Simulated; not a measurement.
# CaTl2Ga2B: a trial structure relaxed, part 4 of 4

Aim: relax a trial structure of CaTl2Ga2B and see where it ends.

DFT PBE, scalar-relativistic, plane waves, PAW. Earlier steps stand in the parts before.

## (6) Variant: pseudopotentials.kind paw, pseudopotentials.source jth, accuracy high

input.yaml

```yaml
crystal:
  lattice:
    - [3.7220561565, 0.0, 0.0]
    - [-1.8610280782, 3.2233951858, 0.0]
    - [0.0, 0.0, 12.0050160984]
  atoms:
    - { symbol: Ca, position: [0.3333333333, 0.6666666667, 0.4184923127] }
    - { symbol: Tl, position: [0.0, 0.0, 0.0164431433] }
    - { symbol: Tl, position: [0.0, 0.0, 0.6315192687] }
    - { symbol: Ga, position: [0.6666666667, 0.3333333333, 0.2147726193] }
    - { symbol: Ga, position: [0.6666666667, 0.3333333333, 0.8136687169] }
    - { symbol: B, position: [0.3333333333, 0.6666666667, 0.1982794292] }
basis:
  ecutwfc: 420
kpoints:
  mp_grid: { grid: [12, 12, 4] }
hamiltonian:
  xc: pbe
  pseudopotentials: { kind: paw, source: jth }
scf:
  occupations: { method: gaussian, width: 0.1 }
output:
  forces: true
  eigenvalues: true
  stress: true
accuracy: high
```

Started as:

```console
> dft run input.yaml --threads 1 --pin off --max-ram 2560MiB --backend cpu --events-out ev --progress --plain --runs-dir out
```

What it wrote, shortened:

```text
Warning: basis.ecutwfc = 420 eV is below the records' recommended 3600 eV, and the density's cutoff is lower with it unless basis.ecutrho_ratio is high enough to keep the records' density cutoff: compare with a run at a higher cutoff
Warning: <dir> the checks of this Ca dataset prove no rule for summing its radial tables, as where they were carried onto another mesh than they were made on, and Gregory's rule is taken, under which a leading mesh point left out moves its sums only by what lay on the interval it spanned. [...]
Warning: <dir> the checks of this Tl dataset prove no rule for summing its radial tables, as where they were carried onto another mesh than they were made on, and Gregory's rule is taken, under which a leading mesh point left out moves its sums only by what lay on the interval it spanned. [...]
Warning: <dir> the checks of this Ga dataset prove no rule for summing its radial tables, as where they were carried onto another mesh than they were made on, and Gregory's rule is taken, under which a leading mesh point left out moves its sums only by what lay on the interval it spanned. [...]
Warning: <dir> the checks of this B dataset prove no rule for summing its radial tables, as where they were carried onto another mesh than they were made on, and Gregory's rule is taken, under which a leading mesh point left out moves its sums only by what lay on the interval it spanned. [...]
Warning: RAYON_NUM_THREADS=1 ignored (pool sized by the plan → 1); use --threads N
[...]
Space group: P3m1 (ITA 156), of the structure as read, at distance tolerance 5.2e-5 Å
k-points: 69 of 576 (time reversal used)
[...]
SCF iter   1: F=—  HF=-32310.560637 eV  |F-HF|=—  |Δ(HF+E_count)|=         —  Δρ=7.79e-2  dr2=1.15e2  ethr=3.10e-3  ⟨swp⟩=7.8  Hψ=14276  notcnv=0
[...]
SCF iter  16: F=-32303.178428 eV  HF=-32303.178428 eV  |F-HF|=2.91e-11  |Δ(HF+E_count)|=  1.09e-10  Δρ=1.31e-7  dr2=5.92e-11  ethr=1.00e-12  ⟨swp⟩=4.1  Hψ=10997  notcnv=0
[...]
SCF converged after 16 iterations
Free energy (F): -32303.178428 eV
[...]
E sigma→0 (E₀):  -32303.173506 eV
Entropy (-TS):   -0.009845 eV (-1.641 meV/atom)
Fermi energy:    8.316948 eV
[...]
--- Forces (eV/Å), atoms counted from 1 ---
  atom   1  Ca    -0.00000000    -0.00000000     0.00457961
  atom   2  Tl    -0.00000000    -0.00000000    -0.00093214
  atom   3  Tl    -0.00000000    -0.00000000    -0.00642286
  atom   4  Ga    -0.00000000    -0.00000000     0.00479961
  atom   5  Ga     0.00000000     0.00000000    -0.00194397
  atom   6  B      0.00000000     0.00000000    -0.00007957
[...]
--- Stress (GPa, compression-positive) ---
        0.002758      -0.000000       0.000000
       -0.000000       0.002758      -0.000000
        0.000000      -0.000000      -0.013251
  P = ⅓ Tr σ = -0.0026 GPa (-0.026 kbar)
--- Band table (eV; the first three rows and the last of 69) ---
[...]
```

Run time: 100 s. Hardware: 1 thread of Intel Xeon at 2.50GHz (Skylake/Cascade Lake), shared host; peak memory 0.55 GiB.

```csv
run,ending,energy change,pressure (GPa),gap (eV),force (eV/Å),cycles,time
step 5,converged,-,0.0,0.00,0.00,-,5.4 min
variant,converged,not comparable,0.0,0.00,0.01,16,100 s
```

After a change of potentials the difference of the totals has no physical meaning; pressure, gap, moments and forces, where computed, barely move. The cutoff is far under what these potentials recommend, so these values carry a basis error that can be large.

## (7) What came out

What follows sums up all 4 parts. Changes of volume or cell count from the first structure of part 1.

```
                              quantity                                                                        value
symmetry at the end (tolerance 0.05 Å)                                                   space group P3m1 (No. 156)
                     conventional cell  a = 3.722 Å, b = 3.722 Å, c = 12.005 Å, α = 90.00°, β = 90.00°, γ = 120.00°
                                volume                                                                24.01 Å³/atom
              energy over the elements                                                                +0.19 eV/atom
                       gap on the mesh                                                                 none (metal)
```

In words: The space group P3m1 (No. 156) is kept, and the volume per atom shrinks by 1.6 % from the first guess. With a positive formation energy it can't be a ground state. No finished test with a distortion of lower symmetry is shown, so the end may be a saddle point. Spin-orbit coupling is left out for Tl.
